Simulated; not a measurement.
# Sr4AgRu: from a guess to a relaxed structure, part 2 of 2

Where does this trial cell of Sr4AgRu go when cell and atoms are let free?

DFT PBE, scalar-relativistic, plane waves, PAW. The steps go on from the part before.

### 4 Spin check on a coarse mesh

input.yaml

```yaml
crystal:
  lattice:
    - [5.7482356448, 0.0, 0.0]
    - [-2.8741178224, 4.9781180954, 0.0]
    - [0.0, 0.0, 6.9461551379]
  atoms:
    - { symbol: Sr, position: [0.3333333333, 0.6666666667, 0.5] }
    - { symbol: Sr, position: [0.6666666667, 0.3333333333, 0.5] }
    - { symbol: Sr, position: [0.3333333333, 0.6666666667, 0.0] }
    - { symbol: Sr, position: [0.6666666667, 0.3333333333, 0.0] }
    - { symbol: Ag, position: [0.0, 0.0, 0.0] }
    - { symbol: Ru, position: [0.0, 0.0, 0.5], spin: 1.0 }
basis:
  ecutwfc: 420
kpoints:
  mp_grid: { grid: [6, 6, 4] }
hamiltonian:
  xc: pbe
scf:
  occupations: { method: gaussian, width: 0.1 }
  lower_state_search: "off"
output:
  forces: true
  stress: true
  eigenvalues: true
  populations: true
magnetization:
  spin_polarized: true
```

Run with:

```
dft run input.yaml --threads 1 --pin off --max-ram 2560MiB --backend cpu --events-out ev --progress --plain --runs-dir out
```

Standard output (excerpt; [...] marks lines left out):

```text
[...]
SCF converged after 20 iterations
Magnetization: 0.0000 μB (37.5000 up, 37.5000 down)
Absolute magnetization: 0.0001 μB (∫|ρ↑−ρ↓|, with the PAW one-centre terms)
Spin contamination: 0.0000 ħ² per cell (⟨S²⟩ above its minimum at these occupations)
Per-site moments (μB) at R_I (Å): [(-6.47935996701062e-6, 1.3689824762262033), (-6.479359966811469e-6, 1.3689824762262033), (-2.4575622155562153e-7, 1.3689824762262033), (-2.4575622132591033e-7, 1.3689824762262033), (5.684065892237125e-7, 1.3689824762262033), (4.607021545889521e-5, [...]
Free energy (F): -27641.810659 eV
[...]
E sigma→0 (E₀):  -27641.803242 eV
Entropy (-TS):   -0.014834 eV (-2.472 meV/atom)
Fermi energy:    8.880154 eV
[...]
--- Forces (eV/Å), atoms counted from 1 ---
  atom   1  Sr     0.00000000     0.00000000     0.00000000
  atom   2  Sr     0.00000000     0.00000000     0.00000000
  atom   3  Sr    -0.00000000    -0.00000000     0.00000000
  atom   4  Sr     0.00000000     0.00000000     0.00000000
  atom   5  Ag    -0.00000000     0.00000000     0.00000000
  atom   6  Ru    -0.00000000    -0.00000000     0.00000000
[...]
--- Stress (GPa, compression-positive) ---
        0.333246      -0.000000       0.000000
       -0.000000       0.333246       0.000000
        0.000000       0.000000       0.158528
  P = ⅓ Tr σ = 0.2750 GPa (2.750 kbar)
--- Band table (eV; the first three rows and the last of 42) ---
[...]
--- Löwdin populations: 6 sites ---
  site symbol       q [e]    m [muB]
     0     Sr      8.9197    -0.0000
     1     Sr      8.9197    -0.0000
     2     Sr      8.9764     0.0000
     3     Sr      8.9764     0.0000
     4     Ag     19.3300     0.0000
     5     Ru     17.2444     0.0000
  spilling = 0.035113 (of n_electrons = 75.000000)
```

Run time: 25 s. Hardware: 1 thread of Intel Xeon 6975P-C (Granite Rapids), shared host; peak memory 0.69 GiB.

By site:

```tsv
atom	Löwdin electrons
Sr1	8.92
Sr2	8.92
Sr3	8.98
Sr4	8.98
Ag5	19.33
Ru6	17.24
```

The Löwdin counts miss 2.63 of the 75 electrons, which the atomic orbitals do not span, so they are no charges.

The same cell is solved with trial moments on Ru. The largest site moment that stays is 0.00 μB and the cell's total 0.00 μB. The workflow keeps spin only above 0.25 μB on a site, so the next run goes without spin.

### 5 Final relaxation

The end of the coarse run is made exact in the group found at a tolerance of 0.06 Å and reduced to its primitive cell.

Edit input.yaml of step 4 so:

```diff
@@ -11,3 +11,3 @@
     - { symbol: Ag, position: [0.0, 0.0, 0.0] }
-    - { symbol: Ru, position: [0.0, 0.0, 0.5], spin: 1.0 }
+    - { symbol: Ru, position: [0.0, 0.0, 0.5] }
 basis:
@@ -15,3 +15,3 @@
 kpoints:
-  mp_grid: { grid: [6, 6, 4] }
+  mp_grid: { grid: [12, 12, 6] }
 hamiltonian:
@@ -20,3 +20,2 @@
   occupations: { method: gaussian, width: 0.1 }
-  lower_state_search: "off"
 output:
@@ -25,4 +24,6 @@
   eigenvalues: true
-  populations: true
-magnetization:
-  spin_polarized: true
+relax:
+  adjacent_minimum: "off"
+  f_tol: 0.01
+  max_steps: 80
+  cell: { stress_tol: 0.05 }
```

Run with:

```
dft run input.yaml --threads 1 --pin off --max-ram 2560MiB --backend cpu --events-out ev --progress --plain --runs-dir out
```

Standard output (excerpt; [...] marks lines left out):

```text
Warning: RAYON_NUM_THREADS=1 ignored (pool sized by the plan → 1); use --threads N
[...]
[... 5 set-up lines as earlier in the session ...]
[...]
Crystal: 6 atoms, lattice volume = 198.767 Å³
Basis set: ecut = 420 eV, 3899 PW (Γ), exchange–correlation on 80×80×96 points (8 copies of the dense FFT grid, shifted against one another)
Bands: 45, of which v1, the nominal top of the filled ones, is band 38 counted from 1 (37 counted from 0)
[... 1 set-up line as earlier in the session ...]
Space group: P6/mmm (ITA 191), of the structure as read, at distance tolerance 5.8e-5 Å
k-points: 76 of 864
[...]
--- Band table (eV; the first three rows and the last of 76) ---
[...]
--- Relaxed structure (3 steps of the walk, 3 accepted, 1 SCFs on fresh bases) ---
  F+E_penalty+E_count = -27641.79921042 eV   max|allowed force component| = 6.168e-17 eV/Å   (the final SCF, on the basis selected at the relaxed cell)
  cell:  # Å, volume = 201.6299 Å³
    - [5.774705400130263, 8.093735695576264e-33, 0.0]
    - [-2.8873527000651316, 5.001041575883989, -1.8071059678768487e-33]
    - [0.0, -2.5215228250967346e-33, 6.98175684891694]
  atoms:
    - { symbol: Sr, position: [0.33333333333333337, 0.6666666666666667, 0.5000000000000001] }
    - { symbol: Sr, position: [0.6666666666666667, 0.33333333333333337, 0.5000000000000001] }
    - { symbol: Sr, position: [0.33333333333333337, 0.6666666666666667, -2.1382117680737565e-50] }
    - { symbol: Sr, position: [0.6666666666666667, 0.33333333333333337, -1.0691058840368783e-50] }
    - { symbol: Ag, position: [4.493405147921896e-35, 7.683849174506814e-35, -4.118046071574423e-84] }
    - { symbol: Ru, position: [3.8165521610096154e-34, 2.4771010275857636e-34, 0.5000000000000001] }
```

Wall time 97 s (1 thread of Intel Xeon 6975P-C (Granite Rapids), shared host); peak memory 0.8 GiB.

Step by step:

| step | energy from step 1 (eV/cell) | largest force component (eV/Å) | pressure (GPa) | volume (Å³) |
| --- | --- | --- | --- | --- |
| 1 | 0.0000 | 0.0000 | 0.31 | 198.77 |
| 2 | -0.0022 | 0.0000 | 0.09 | 200.66 |
| 3 | -0.0025 | 0.0000 | 0.00 | 201.63 |
| 4 | -0.0027 | 0.0000 | 0.00 | 201.63 |

Step 1 is the start. Step 4 repeats the geometry before it on a plane-wave basis chosen anew for that cell, so its energy need not be comparable with the rows above.

|  | before | after | change |
| --- | --- | --- | --- |
| a (Å) | 5.748 | 5.775 | +0.5 % |
| b (Å) | 5.748 | 5.775 | +0.5 % |
| c (Å) | 6.946 | 6.982 | +0.5 % |
| volume (Å³/atom) | 33.13 | 33.60 | +1.4 % |
| shortest distance (Å) | 3.319 | 3.334 | +0.5 % |
| space group (0.01 Å) | P6/mmm | P6/mmm | same |

Forces and stress were held to the start's 24 operations: a distortion of lower symmetry was not tested.

### 6 Results

What follows sums up all 2 parts. Changes of volume or cell count from the first structure of part 1.

| quantity | value |
| --- | --- |
| symmetry at the end (tolerance 0.05 Å) | space group P6/mmm (No. 191) |
| conventional cell | a = 5.775 Å, b = 5.775 Å, c = 6.982 Å, α = 90.00°, β = 90.00°, γ = 120.00° |
| volume | 33.60 Å³/atom |
| energy over the elements | +0.72 eV/atom |
| gap on the mesh | none (metal) |

What this shows: The space group P6/mmm (No. 191) is kept, and the volume per atom grows by 28.7 % from the first guess. With a positive formation energy it can't be a ground state. No finished test with a distortion of lower symmetry is shown, so the end may be a saddle point. Other magnetic orders were not searched.
